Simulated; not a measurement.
# TiC2N2: one candidate of a structure search

Where does this trial cell of TiC2N2 go when cell and atoms are let free?

Computed with an electronic-structure code (DFT PBE, scalar-relativistic, plane waves, PAW, unless a step's input says otherwise).

### 1 Starting point

Symmetry: P4/mmm, No. 123, tetragonal system. The conventional cell has a = 7.266 Å, b = 7.266 Å, c = 3.496 Å, α = 90.00°, β = 90.00°, γ = 90.00°. Ti (site symmetry 4/mmm) has 4 C at 1.94 Å in its first shell of neighbours. Ti (site symmetry 4/mmm) has 4 N at 2.03 Å in its first shell of neighbours. C (site symmetry m2m) is surrounded by 1 N at 1.17 Å and 1 Ti at 1.94 Å. N (site symmetry m2m) has 1 C at 1.17 Å and 1 Ti at 2.03 Å in its first shell of neighbours.

As a file:

```
Ti C N
1.0
     7.26623    0.00000    0.00000
     0.00000    7.26623    0.00000
     0.00000    0.00000    3.49603
Ti C N
2 4 4
Direct
  0.00000 0.00000 0.00000
  0.50000 0.50000 0.00000
  0.18859 0.81141 0.00000
  0.81141 0.18859 0.00000
  0.18859 0.18859 0.00000
  0.81141 0.81141 0.00000
  0.30245 0.69755 0.00000
  0.69755 0.30245 0.00000
  0.30245 0.30245 0.00000
  0.69755 0.69755 0.00000
```

The cell is invented: stacked square cyanide-bridged sheets (P4/mmm, No. 123). Its size is a rough estimate.

### 2 A first look at the guess

Input file input.yaml:

```yaml
crystal:
  lattice:
    - [7.26622928, 0.0, 0.0]
    - [0.0, 7.26622928, 0.0]
    - [0.0, 0.0, 3.49602631]
  atoms:
    - { symbol: Ti, position: [0.0, 0.0, 0.0], spin: 1.0 }
    - { symbol: Ti, position: [0.5, 0.5, 0.0], spin: 1.0 }
    - { symbol: C, position: [0.18859478, 0.81140522, 0.0] }
    - { symbol: C, position: [0.81140522, 0.18859478, 0.0] }
    - { symbol: C, position: [0.18859478, 0.18859478, 0.0] }
    - { symbol: C, position: [0.81140522, 0.81140522, 0.0] }
    - { symbol: "N", position: [0.30245232, 0.69754768, 0.0] }
    - { symbol: "N", position: [0.69754768, 0.30245232, 0.0] }
    - { symbol: "N", position: [0.30245232, 0.30245232, 0.0] }
    - { symbol: "N", position: [0.69754768, 0.69754768, 0.0] }
basis:
  ecutwfc: 420
kpoints:
  mp_grid: { grid: [4, 4, 6] }
hamiltonian:
  xc: pbe
scf:
  occupations: { method: gaussian, width: 0.1 }
  lower_state_search: "off"
output:
  forces: true
  stress: true
  eigenvalues: true
  populations: true
magnetization:
  spin_polarized: true
```

The run is started by

```
$ dft run input.yaml --threads 1 --pin off --max-ram 2560MiB --backend cpu --events-out ev --progress --plain --runs-dir out
```

The log of the run, cut to the lines that bear on the results:

```text
[...]
SCF converged after 21 iterations
Magnetization: 1.6169 μB (30.8084 up, 29.1916 down)
Absolute magnetization: 1.6419 μB (∫|ρ↑−ρ↓|, with the PAW one-centre terms)
Spin contamination: 0.0065 ħ² per cell (⟨S²⟩ above its minimum at these occupations)
[...]
Free energy (F): -7535.905152 eV
[...]
E sigma→0 (E₀):  -7535.893648 eV
Entropy (-TS):   -0.023009 eV (-2.301 meV/atom)
Fermi energy:    2.575792 eV
[...]
--- Forces (eV/Å), atoms counted from 1 ---
  atom   1  Ti     0.00000000     0.00000000     0.00000000
  atom   2  Ti     0.00000000     0.00000000     0.00000000
  atom   3  C      1.12346095    -1.12346095     0.00000000
  atom   4  C     -1.12346095     1.12346095     0.00000000
  atom   5  C      1.12346095     1.12346095     0.00000000
  atom   6  C     -1.12346095    -1.12346095     0.00000000
  atom   7  N      1.35324312    -1.35324312     0.00000000
  atom   8  N     -1.35324312     1.35324312     0.00000000
[...]
--- Stress (GPa, compression-positive) ---
       14.251196       0.000000       0.000000
        0.000000      14.251196       0.000000
        0.000000       0.000000      -2.473686
  P = ⅓ Tr σ = 8.6762 GPa (86.762 kbar)
--- Band table (eV; the first three rows and the last of 48) ---
[...]
--- Löwdin populations: 10 sites ---
  site symbol       q [e]    m [muB]
     0     Ti     11.1248     0.7903
     1     Ti     10.9904     0.5819
     2      C      4.1061     0.0298
     3      C      4.1061     0.0298
     4      C      4.1061     0.0298
     5      C      4.1061     0.0298
     6      N      5.2385     0.0196
     7      N      5.2385     0.0196
     8      N      5.2385     0.0196
     9      N      5.2385     0.0196
  spilling = 0.008439 (of n_electrons = 60.000000)
```

It took 14 s on 1 thread of AMD EPYC 9R45 (Zen 5), shared host; peak memory 0.63 GiB.

Site by site:

```
atom  moment in the atom's sphere (μB)  Löwdin electrons
 Ti1                              0.35             11.12
 Ti2                              0.28             10.99
  C3                              0.00              4.11
  C4                              0.00              4.11
  C5                              0.00              4.11
  C6                              0.00              4.11
  N7                              0.00              5.24
  N8                              0.00              5.24
  N9                              0.00              5.24
 N10                              0.00              5.24
```

The Löwdin counts miss 0.51 of the 60 electrons, which the atomic orbitals do not span, so they are no charges.

The probe gives pressure 8.7 GPa, largest force 1.91 eV/Å, gap on this mesh none (metal). A guess like this is first relaxed loosely on the coarse mesh.

### 3 Coarse relaxation

Edit input.yaml of step 2 so:

```diff
@@ -32 +32,6 @@
   spin_polarized: true
+relax:
+  adjacent_minimum: "off"
+  f_tol: 0.04
+  max_steps: 70
+  cell: { stress_tol: 0.4 }
```

The run is started by

```
$ dft run input.yaml --threads 1 --pin off --max-ram 2560MiB --backend cpu --events-out ev --progress --plain --runs-dir out
```

The log of the run:

```text
Warning: RAYON_NUM_THREADS=1 ignored (pool sized by the plan → 1); use --threads N
Engine: dft, x86_64-unknown-linux-gnu
Pseudopotentials: kind: paw
Pseudopotential: Ti, paw, valence charge 12, recommended cutoff 420 eV (normal), Ti.paw
Pseudopotential: C, paw, valence charge 4, recommended cutoff 420 eV (normal), C.paw
Pseudopotential: N, paw, valence charge 5, recommended cutoff 420 eV (normal), N.paw
Functional definition: PBE
  parameter kappa = 0.804
  parameter beta = 0.06672455060314922
  exchange = pbe_x(kappa = kappa, mu = beta*pi^2/3)
  correlation = pbe_c(beta = beta)
Crystal: 10 atoms, lattice volume = 184.584 Å³
Basis set: ecut = 420 eV, 3587 PW (Γ), exchange–correlation on 100×100×48 points (8 copies of the dense FFT grid, shifted against one another)
Bands: 41, of which v1, the nominal top of the filled ones, is band 30 counted from 1 (29 counted from 0)
Symmetry: 16 space group operations
Space group: P4/mmm (ITA 123), of the structure as read, at distance tolerance 5.7e-5 Å
Magnetic group: BNS 123.339 (UNI 999), of the structure as read, at distance tolerance 5.7e-5 Å
k-points: 24 of 96
Non-local potential: Ti, projectors of the file, l = 0: 3, l = 1: 2, l = 2: 3, l = 3: 1
Non-local potential: C, projectors of the file, l = 0: 2, l = 1: 2, l = 2: 1
Non-local potential: N, projectors of the file, l = 0: 2, l = 1: 2, l = 2: 1
PAW form: soft (Blöchl's): semilocal exchange-correlation on the pseudo side does not see the compensation charge
PAW one-centre angular grid: Ti, 590 points (default); XC on 64 Gauss nodes
PAW one-centre angular grid: C, 110 points (default); XC on 64 Gauss nodes
PAW one-centre angular grid: N, 110 points (default); XC on 64 Gauss nodes
Initial density: superposition of atomic densities (chi_scale 0.1, normalization cell, long waves kept (reshape's long-wave potential 0.23 eV rms))
Starting moments: Σ|m| = 2 μB on 2 of 10 sites
Initial wavefunctions: pseudopotential atomic-orbital guess
Functional: x = pbe(κ = 0.804, μ = 0.2195149727645171), c = pbe(β = 0.06672455060314922)
SCF iter   1: F=—  HF=-7546.341091 eV  |F-HF|=—  |Δ(HF+E_count)|=         —  Δρ=8.85e-2 (↑8.85e-2 ↓5.88e-2)  dr2=8.71e1  dr2_m=1.18e0  M=2.589 μB ∫|m|=2.674 μB  β_m=0.30  ethr=3.10e-3  ⟨swp⟩=5.2  Hψ=8060  notcnv=0  defer=2
preconditioner: auto → Kerker (q_TF=auto, 2.262 Å⁻¹)  [metal: Δε(μ)=0.015 eV  Ē_g=9.668 eV  σ=0.100 eV  W_gap=0.08  n_scr=38 (ndim 8)  ℏωp=18.1 eV  f_vac=0.139  D(μ)=5.80/eV (n_scr^D=38)]
spin=Collinear: Kerker preconditioning applied to the charge; magnetization (m = ρ↑ − ρ↓) channel mixes plain (no charge-response kernel on spin).
SCF iter   2: F=—  HF=-7540.420941 eV  |F-HF|=—  |Δ(HF+E_count)|=    5.92e0  Δρ=7.30e-2 (↑7.30e-2 ↓4.62e-2)  dr2=3.41e1  dr2_m=9.35e-1  M=1.625 μB ∫|m|=1.669 μB  β_m=0.30  ethr=3.10e-3  ⟨swp⟩=3.5  Hψ=4289  notcnv=0  defer=240
SCF iter   3: F=—  HF=-7538.748281 eV  |F-HF|=—  |Δ(HF+E_count)|=    1.67e0  Δρ=4.64e-2 (↑4.64e-2 ↓3.19e-2)  dr2=2.77e1  dr2_m=3.65e-1  M=1.814 μB ∫|m|=1.872 μB  β_m=0.30  ethr=3.10e-3  ⟨swp⟩=3.1  Hψ=4357  notcnv=0  defer=197
SCF iter   4: F=—  HF=-7536.111394 eV  |F-HF|=—  |Δ(HF+E_count)|=    2.64e0  Δρ=2.01e-2 (↑2.01e-2 ↓1.48e-2)  dr2=2.56e0  dr2_m=1.67e-1  M=1.633 μB ∫|m|=1.665 μB  β_m=0.30  ethr=3.10e-3  ⟨swp⟩=2.9  Hψ=3473  notcnv=0  defer=196
SCF iter   5: F=—  HF=-7535.829398 eV  |F-HF|=—  |Δ(HF+E_count)|=   2.82e-1  Δρ=1.13e-2 (↑1.13e-2 ↓8.49e-3)  dr2=6.52e-1  dr2_m=8.55e-2  M=1.711 μB ∫|m|=1.741 μB  β_m=0.30  ethr=3.10e-3  ⟨swp⟩=2.5  Hψ=2881  notcnv=0  defer=196
SCF iter   6: F=—  HF=-7535.795485 eV  |F-HF|=—  |Δ(HF+E_count)|=   3.39e-2  Δρ=7.65e-3 (↑7.65e-3 ↓6.32e-3)  dr2=4.50e-1  dr2_m=4.17e-2  M=1.839 μB ∫|m|=1.870 μB  β_m=0.30  ethr=1.09e-3  ⟨swp⟩=2.9  Hψ=3391  notcnv=0  defer=198
SCF iter   7: F=—  HF=-7535.805533 eV  |F-HF|=—  |Δ(HF+E_count)|=   1.00e-2  Δρ=5.09e-3 (↑5.09e-3 ↓5.01e-3)  dr2=7.38e-2  dr2_m=3.03e-2  M=1.753 μB ∫|m|=1.783 μB  β_m=0.30  ethr=7.49e-4  ⟨swp⟩=2.1  Hψ=2434  notcnv=0  defer=198
SCF iter   8: F=—  HF=-7535.839673 eV  |F-HF|=—  |Δ(HF+E_count)|=   3.41e-2  Δρ=4.05e-3 (↑3.26e-3 ↓4.05e-3)  dr2=2.72e-2  dr2_m=1.75e-2  M=1.741 μB ∫|m|=1.773 μB  β_m=0.30  ethr=1.23e-4  ⟨swp⟩=1.5  Hψ=2267  notcnv=0  defer=201
Mixer restart at iter 8: flushing history
spin-set hold released at iteration 8 (site moments contracting): the magnetisation degrees of freedom join the quasi-Newton model from the next iteration; the mixer history was flushed
SCF iter   9: F=—  HF=-7535.855358 eV  |F-HF|=—  |Δ(HF+E_count)|=   1.57e-2  Δρ=3.19e-3 (↑2.64e-3 ↓3.19e-3)  dr2=2.01e-2  dr2_m=1.13e-2  M=1.730 μB ∫|m|=1.761 μB  β_m=0.61  ethr=4.54e-5  ⟨swp⟩=1.8  Hψ=1829  notcnv=0  defer=201
SCF iter  10: F=—  HF=-7535.896297 eV  |F-HF|=—  |Δ(HF+E_count)|=   4.09e-2  Δρ=1.97e-3 (↑9.78e-4 ↓1.97e-3)  dr2=3.17e-2  dr2_m=9.90e-4  M=1.696 μB ∫|m|=1.727 μB  β_m=0.63  ethr=3.35e-5  ⟨swp⟩=2.0  Hψ=3362  notcnv=0  defer=201
SCF iter  11: F=—  HF=-7535.901036 eV  |F-HF|=—  |Δ(HF+E_count)|=   4.74e-3  Δρ=1.33e-3 (↑1.33e-3 ↓8.88e-4)  dr2=9.64e-3  dr2_m=9.84e-4  M=1.657 μB ∫|m|=1.687 μB  β_m=0.81  ethr=3.35e-5  ⟨swp⟩=2.1  Hψ=2516  notcnv=0  defer=202
SCF iter  12: F=—  HF=-7535.904402 eV  |F-HF|=—  |Δ(HF+E_count)|=   3.37e-3  Δρ=7.38e-4 (↑6.92e-4 ↓7.38e-4)  dr2=6.60e-3  dr2_m=1.96e-4  M=1.646 μB ∫|m|=1.674 μB  β_m=0.76  ethr=1.61e-5  ⟨swp⟩=2.0  Hψ=3055  notcnv=0  defer=202
SCF iter  13: F=—  HF=-7535.905291 eV  |F-HF|=—  |Δ(HF+E_count)|=   8.89e-4  Δρ=2.97e-4 (↑2.97e-4 ↓2.95e-4)  dr2=6.44e-4  dr2_m=4.13e-5  M=1.625 μB ∫|m|=1.650 μB  β_m=0.88  ethr=1.10e-5  ⟨swp⟩=2.2  Hψ=2585  notcnv=0  defer=202
SCF iter  14: F=—  HF=-7535.905331 eV  |F-HF|=—  |Δ(HF+E_count)|=   3.96e-5  Δρ=1.76e-4 (↑1.76e-4 ↓1.29e-4)  dr2=2.42e-4  dr2_m=1.15e-5  M=1.620 μB ∫|m|=1.644 μB  β_m=0.94  ethr=1.07e-6  ⟨swp⟩=2.0  Hψ=2507  notcnv=0  defer=202
SCF iter  15: F=—  HF=-7535.905314 eV  |F-HF|=—  |Δ(HF+E_count)|=   1.70e-5  Δρ=1.17e-4 (↑1.17e-4 ↓7.52e-5)  dr2=1.01e-4  dr2_m=2.52e-6  M=1.617 μB ∫|m|=1.641 μB  β_m=0.82  ethr=4.03e-7  ⟨swp⟩=2.0  Hψ=2627  notcnv=0  defer=202
SCF iter  16: F=—  HF=-7535.905278 eV  |F-HF|=—  |Δ(HF+E_count)|=   3.59e-5  Δρ=3.57e-5 (↑2.51e-5 ↓3.57e-5)  dr2=2.00e-5  dr2_m=4.20e-7  M=1.616 μB ∫|m|=1.639 μB  β_m=0.91  ethr=1.68e-7  ⟨swp⟩=2.1  Hψ=2604  notcnv=0  defer=202
SCF iter  17: F=—  HF=-7535.905153 eV  |F-HF|=—  |Δ(HF+E_count)|=   1.25e-4  Δρ=1.30e-5 (↑9.63e-6 ↓1.30e-5)  dr2=1.37e-6  dr2_m=9.25e-8  M=1.617 μB ∫|m|=1.640 μB  β_m=0.96  ethr=3.33e-8  ⟨swp⟩=2.0  Hψ=2945  notcnv=0  defer=204
SCF iter  18: F=—  HF=-7535.905152 eV  |F-HF|=—  |Δ(HF+E_count)|=   7.82e-7  Δρ=7.73e-6 (↑7.73e-6 ↓2.73e-6)  dr2=2.31e-7  dr2_m=3.08e-8  M=1.617 μB ∫|m|=1.640 μB  β_m=0.98  ethr=2.28e-9  ⟨swp⟩=2.0  Hψ=2824  notcnv=0  defer=204
SCF iter  19: F=—  HF=-7535.905152 eV  |F-HF|=—  |Δ(HF+E_count)|=   5.54e-8  Δρ=7.85e-6 (↑7.85e-6 ↓6.30e-6)  dr2=6.88e-7  dr2_m=3.29e-9  M=1.617 μB ∫|m|=1.640 μB  β_m=0.73  ethr=1.67e-10  ⟨swp⟩=11.7  Hψ=9561  notcnv=0  recentre
SCF iter  20: F=—  HF=-7535.905152 eV  |F-HF|=—  |Δ(HF+E_count)|=   5.82e-8  Δρ=5.33e-6 (↑5.33e-6 ↓1.42e-6)  dr2=1.39e-7  dr2_m=9.66e-9  M=1.617 μB ∫|m|=1.640 μB  β_m=0.73  ethr=3.84e-10  ⟨swp⟩=2.1  Hψ=2859  notcnv=0
SCF iter  21: F=-7535.905152 eV  HF=-7535.905152 eV  |F-HF|=7.24e-9  |Δ(HF+E_count)|=   4.67e-9  Δρ=1.43e-6 (↑1.43e-6 ↓3.53e-7)  dr2=9.49e-9  dr2_m=7.40e-10  M=1.617 μB ∫|m|=1.640 μB  ethr=1.67e-10  ⟨swp⟩=3.6  Hψ=5219  notcnv=0
SCF 1 converged in 21 iterations: F = -7535.905152 eV  dr2 = 9.49e-9
relax step   1: F+E_penalty+E_count = -7535.90515232 eV  Δ(F+E_penalty+E_count) = +0.000e0 eV  max|allowed force component| = 1.353e0 eV/Å  Δτ_max = 0.0000 Å  P = +8.676 GPa  Ω = 184.584 Å³  (21 SCF iters, dr2 threshold 1.00e-7 eV, accepted)
[... from here on, the SCF cycles and remarks between the steps are left out ...]
relax step   2: F+E_penalty+E_count = -7537.06307929 eV  Δ(F+E_penalty+E_count) = -1.158e0 eV  max|allowed force component| = 8.242e-1 eV/Å  Δτ_max = 0.0732 Å  P = +1.935 GPa  Ω = 183.896 Å³  energy of the carried Pulay correction = +1.356e-3 eV  (20 SCF iters, dr2 threshold 1.00e-6 eV, accepted)
relax step   3: F+E_penalty+E_count = -7537.26105832 eV  Δ(F+E_penalty+E_count) = -1.980e-1 eV  max|allowed force component| = 3.512e-1 eV/Å  Δτ_max = 0.0317 Å  P = +0.833 GPa  Ω = 178.316 Å³  energy of the carried Pulay correction = +1.255e-2 eV  (17 SCF iters, dr2 threshold 1.00e-6 eV, accepted)
relax step   4: F+E_penalty+E_count = -7537.27426254 eV  Δ(F+E_penalty+E_count) = -1.320e-2 eV  max|allowed force component| = 3.754e-2 eV/Å  Δτ_max = 0.0121 Å  P = +0.156 GPa  Ω = 181.858 Å³  energy of the carried Pulay correction = +5.402e-3 eV  (13 SCF iters, dr2 threshold 1.00e-6 eV, accepted)
relax step   5: F+E_penalty+E_count = -7537.28933612 eV  Δ(F+E_penalty+E_count) = -1.507e-2 eV  max|allowed force component| = 3.979e-2 eV/Å  Δτ_max = 0.0000 Å  P = +0.254 GPa  Ω = 181.858 Å³  stress off target by 4.74e-1 GPa  SCF on the basis re-selected at this cell (its energy is not comparable with the rows above)  (9 SCF iters)
relax step   6: F+E_penalty+E_count = -7537.29156540 eV  Δ(F+E_penalty+E_count) = -2.229e-3 eV  max|allowed force component| = 3.750e-3 eV/Å  Δτ_max = 0.0025 Å  P = +0.026 GPa  Ω = 181.602 Å³  energy of the carried Pulay correction = +6.004e-4 eV  (10 SCF iters, dr2 threshold 5.62e-7 eV, accepted)
relax step   7: F+E_penalty+E_count = -7537.29106901 eV  Δ(F+E_penalty+E_count) = +4.964e-4 eV  max|allowed force component| = 3.791e-3 eV/Å  Δτ_max = 0.0000 Å  P = +0.022 GPa  Ω = 181.602 Å³  stress off target by 6.19e-2 GPa  SCF on the basis re-selected at this cell (its energy is not comparable with the rows above)  (5 SCF iters)
basis re-selected at this cell: Δ(F+E_penalty+E_count) = +4.964e-4 eV, ΔP = -0.004 GPa vs the last step (what re-selecting the basis moved, of the pressure what is left beyond the Pulay correction that the steps carried, after the strain that the cell walked since its last selection, with what the two solves' SCF thresholds leave and, on support functions, any second-order correction that the steps lacked; it is no measure of the basis error at this ecutwfc). This SCF's stress stands 6.19e-2 GPa from its target on what of the cell is left free (relax.cell.stress_tol is 4.00e-1 GPa) and its largest allowed force component is 3.79e-3 eV/Å (relax.f_tol is 4.00e-2 eV/Å): within both
SCF converged after 5 iterations
Magnetization: 1.8183 μB (30.9091 up, 29.0909 down)
Absolute magnetization: 1.8569 μB (∫|ρ↑−ρ↓|, with the PAW one-centre terms)
Spin contamination: 0.0327 ħ² per cell (⟨S²⟩ above its minimum at these occupations)
Per-site moments (μB) at R_I (Å): [(0.7593334251070509, 0.8843483768318524), (0.06871876935923603, 0.8376477284440125), (-0.0004427397124282347, 0.48635990825393577), (-0.0004427397124282048, 0.48635990825393577), (-0.00044273971242818664, 0.4863599082539352), (-0.00044273971242823223, 0.48635990825393643), (0.011620962285504528, 0.48635990825393577), (0.011620962285504561, 0.48635990825393577), (0.011620962285504506, 0.4863599082539352), (0.011620962285504556, 0.48635990825393643)]
Free energy (F): -7537.291069 eV
Harris-Foulkes:  -7537.291069 eV  (|F-HF|=1.62e-7)
Internal energy: -7537.268887 eV  (E = F + TS)
E sigma→0 (E₀):  -7537.279978 eV
Entropy (-TS):   -0.022182 eV (-2.218 meV/atom)
Fermi energy:    2.689692 eV
--- Per-component energies (eV) ---
  E_band       = -778.817966
  E_kinetic    = 1395.072727
  E_local      = -5367.646112  (includes V_loc(G=0)·N_el)
  E_nonlocal   = 315.787818
  E_hartree    = 2043.243926
  E_xc         = -613.071265
  E_vxc        = -767.042410  (∫ρ·V_xc dr)
  E_paw        = -2999.379694  (= ΣΔE_a)
  E_vpaw       = -441.478286  (= ΣTr[D̂ρ^β])
  E_aug_tail   = 0.000687  (compensation charges beyond the density's cutoff)
  E_ewald      = -2311.276973
  E_smearing   = -0.022182  (= −TS)
  E_closure    = -0.000000  (closes the sum)
  Σ components = -7537.291069   (vs F -7537.291069, Δ=0.00e0)
--- Forces (eV/Å), atoms counted from 1 ---
  atom   1  Ti     0.00000000    -0.00000000     0.00000000
  atom   2  Ti    -0.00000000    -0.00000000     0.00000000
  atom   3  C     -0.00379055     0.00379055     0.00000000
  atom   4  C      0.00379055    -0.00379055     0.00000000
  atom   5  C     -0.00379055    -0.00379055     0.00000000
  atom   6  C      0.00379055     0.00379055     0.00000000
  atom   7  N      0.00349872    -0.00349872     0.00000000
  atom   8  N     -0.00349872     0.00349872     0.00000000
  atom   9  N      0.00349872     0.00349872     0.00000000
  atom  10  N     -0.00349872    -0.00349872     0.00000000
  max |Σ_I F_I| component: 1.21e-17 eV/Å
--- Stress (GPa, compression-positive) ---
        0.001423       0.000000       0.000000
        0.000000       0.001423       0.000000
        0.000000       0.000000       0.061916
  P = ⅓ Tr σ = 0.0216 GPa (0.216 kbar)
--- Band table (eV; the first three rows and the last of 48) ---
  k-point 0 ↑: bands = ["-54.8832", "-54.8606", "-31.2288", "-31.2288", "-31.2069", "-31.0441", "-31.0441", "-30.8863", "-15.5058", "-15.3372", "-15.3372", "-15.3189", "-6.0887", "-5.0158", "-4.5367", "-4.5367", "-3.5412", "-2.6263", "-2.2208", "-1.5641", "-1.5641", "-1.3280", "-1.3280", "-0.8157", "-0.7279", "-0.7279", "-0.6590", "-0.4054", "1.1649", "1.8112", "1.8310", "3.5212", "3.5212", "4.1846", "4.4519", "4.4519", "6.3315", "6.4320", "6.4320", "7.2151", "7.4323"]
[... 3 lines left out ...]
--- Relaxed structure (5 steps of the walk, 5 accepted, 2 SCFs on fresh bases) ---
  F+E_penalty+E_count = -7537.29106901 eV   max|allowed force component| = 3.791e-3 eV/Å   (the final SCF, on the basis selected at the relaxed cell)
  cell:  # Å, volume = 181.6022 Å³
    - [7.571120060320067, -8.602407241605533e-34, 0.0]
    - [-8.602407241605533e-34, 7.571120060320067, 0.0]
    - [0.0, 0.0, 3.1681142887802984]
  atoms:
    - { symbol: Ti, position: [-3.643082628902609e-19, -2.6951257641183892e-20, 0.0] }
    - { symbol: Ti, position: [0.5000000000000001, 0.5000000000000001, 0.0] }
    - { symbol: C, position: [0.20022776477473966, 0.7997722352252606, 0.0] }
    - { symbol: C, position: [0.7997722352252606, 0.20022776477473966, 0.0] }
    - { symbol: C, position: [0.20022776477473966, 0.20022776477473966, 0.0] }
    - { symbol: C, position: [0.7997722352252606, 0.7997722352252606, 0.0] }
    - { symbol: N, position: [0.31034585834166983, 0.6896541416583302, 0.0] }
    - { symbol: N, position: [0.6896541416583302, 0.31034585834166983, 0.0] }
    - { symbol: N, position: [0.31034585834166983, 0.31034585834166983, 0.0] }
    - { symbol: N, position: [0.6896541416583302, 0.6896541416583302, 0.0] }
--- Löwdin populations: 10 sites ---
  site symbol       q [e]    m [muB]
     0     Ti     11.0993     1.3818
     1     Ti     11.0294     0.1353
     2      C      4.1003     0.0216
     3      C      4.1003     0.0216
     4      C      4.1003     0.0216
     5      C      4.1003     0.0216
     6      N      5.2447     0.0421
     7      N      5.2447     0.0421
     8      N      5.2447     0.0421
     9      N      5.2447     0.0421
  spilling = 0.008192 (of n_electrons = 60.000000)
```

Run time: 73 s. Hardware: 1 thread of AMD EPYC 9R45 (Zen 5), shared host; peak memory 0.68 GiB.

The steps of the relaxation:

```
step  E - E(step 1) (eV/cell)  largest force component (eV/Å)  pressure (GPa)  volume (Å³)
   1                   0.0000                          1.3532            8.68       184.58
   2                  -1.1579                          0.8242            1.94       183.90
   3                  -1.3559                          0.3512            0.83       178.32
   4                  -1.3691                          0.0375            0.16       181.86
   5                  -1.3842                          0.0398            0.25       181.86
   6                  -1.3864                          0.0037            0.03       181.60
   7                  -1.3859                          0.0038            0.02       181.60
```

Step 1 is the start. Steps 5, 7 each repeat the geometry before them on a plane-wave basis chosen anew, so the energy can jump there without any move.

|  | before | after | change |
| --- | --- | --- | --- |
| a (Å) | 7.266 | 7.571 | +4.2 % |
| b (Å) | 7.266 | 7.571 | +4.2 % |
| c (Å) | 3.496 | 3.168 | -9.4 % |
| volume (Å³/atom) | 18.46 | 18.16 | -1.6 % |
| shortest distance (Å) | 1.170 | 1.179 | +0.8 % |
| space group (0.01 Å) | P4/mmm | P4/mmm | same |

Forces and stress were held to the start's 16 operations: a distortion of lower symmetry was not tested.

Per atom:

```
atom  moment in the atom's sphere (μB)  Löwdin electrons
 Ti1                              0.76             11.10
 Ti2                              0.07             11.03
  C3                              0.00              4.10
  C4                              0.00              4.10
  C5                              0.00              4.10
  C6                              0.00              4.10
  N7                              0.01              5.24
  N8                              0.01              5.24
  N9                              0.01              5.24
 N10                              0.01              5.24
```

The Löwdin counts miss 0.49 of the 60 electrons, which the atomic orbitals do not span, so they are no charges.

(Part 1 of 2 ends here.)
